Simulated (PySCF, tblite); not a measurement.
**C7H15BSi: geometry, infrared bands and NMR shifts**

Aim: predict the infrared bands and NMR shifts of C7H15BSi (`C=C(C)B[SiH2]CC1CC1`).

Programs: tblite 0.8.0 and PySCF 2.14.0, with density-fitted response routines of our own. Each step states its level of theory. These are calculated values for one molecule in the gas phase, unless marked as measured. Atoms are numbered from 0 throughout.

### 1 Starting geometry

24 atoms, charge 0, multiplicity 1; geometry from: force field or distance geometry start.

Bonds of the start (Å): C0–C1 1.34, C1–C2 1.49, C1–B3 1.58, B3–Si4 1.95, Si4–C5 1.88, C5–C6 1.53, C6–C7 1.53, C7–C8 1.52, C8–C6 1.52, C0–H9 1.09, C0–H10 1.09, C2–H11 1.12, C2–H12 1.12, C2–H13 1.11, B3–H14 1.19, Si4–H15 1.47, Si4–H16 1.47, C5–H17 1.10, C5–H18 1.12, C6–H19 1.11, C7–H20 1.11, C7–H21 1.11, C8–H22 1.12, C8–H23 1.11.

### 2 Relaxing the molecule with GFN2-xTB

The job: settings as JSON, then the geometry in Å.

```
{"job": {"kind": "relax", "xc": "GFN2-xTB", "basis": "xTB"}, "charge": 0, "multiplicity": 1}
C     -2.921700    -1.931500    -0.844000
C     -2.322500    -0.834800    -0.367200
C     -2.514200     0.493600    -1.016800
B     -1.317100    -0.987500     0.846900
Si    -0.269500     0.482900     1.580000
C      0.867400     1.195600     0.266300
C      1.762100     0.097600    -0.318800
C      3.083600    -0.142000     0.413200
C      3.070800     0.580400    -0.924200
H     -2.781000    -2.910300    -0.395900
H     -3.600500    -1.860800    -1.698800
H     -3.499400     0.531200    -1.555200
H     -2.533800     1.313200    -0.256400
H     -1.702600     0.676600    -1.752500
H     -1.169300    -2.048300     1.354000
H      0.539100    -0.006900     2.708400
H     -1.172500     1.540500     2.059000
H      0.257900     1.629000    -0.544300
H      1.465300     2.015900     0.740100
H      1.315700    -0.783700    -0.816600
H      3.276900     0.514000     1.288200
H      3.445600    -1.189500     0.350800
H      3.277800     1.680300    -0.831100
H      3.430400    -0.036000    -1.774800
```

Run with:

```console
$ OMP_NUM_THREADS=1 python probes_run.py task.json out
```

This one command runs all jobs of the session in turn.

**Question.** This job is followed by: GFN2-xTB harmonic vibrations, gas phase; GIAO PBE0/pcSseg-1 NMR shielding, non-relativistic, gas phase. Predict these results of the whole session: strongest single infrared mode (GFN2-xTB); zero-point energy (GFN2-xTB); 13C shifts against TMS (PBE0/pcSseg-1, means over atoms taken as alike); 1H shifts against TMS (PBE0/pcSseg-1, means over atoms taken as alike); 11B shifts against BF3·OEt2 (PBE0/pcSseg-1); 29Si shifts against TMS (PBE0/pcSseg-1).

The runs gave:

```
                                                               quantity                                                     value
                              strongest single infrared mode (GFN2-xTB)                                     2125 cm⁻¹, 476 km/mol
                                           zero-point energy (GFN2-xTB)                                            123.2 kcal/mol
13C shifts against TMS (PBE0/pcSseg-1, means over atoms taken as alike)                   165.8, 152.3, 28.5, 20.7, 14.6, 9.4 ppm
 1H shifts against TMS (PBE0/pcSseg-1, means over atoms taken as alike)  9.11, 6.66, 6.12, 4.06, 2.46, 1.01, 0.47, 0.07, 0.01 ppm
                            11B shifts against BF3·OEt2 (PBE0/pcSseg-1)                                                  97.6 ppm
                                29Si shifts against TMS (PBE0/pcSseg-1)                                                 -82.8 ppm
```

**Reading.** Over 114 steps the energy fell by 0.507 eV; of the close pairs, Si4–C5 changed most, 1.878 to 1.924 Å. No mode is imaginary among the 66: a minimum at this level. The strongest single mode, at 2125 cm⁻¹, moves mainly H16. Unscaled tight-binding wavenumbers are off by several per cent, some by more. Its intensities can rank the bands wrongly. At PBE0/pcSseg-1: The widest tensor belongs to C1: span 283 ppm, with a paramagnetic part of -240 ppm.

Wall times with 24 atoms in the input: PBE0/pcSseg-1 NMR shielding in PySCF, 1.9 min, on one thread of Arm Neoverse N1. The times give a sense of scale. The hosts were shared with other jobs.
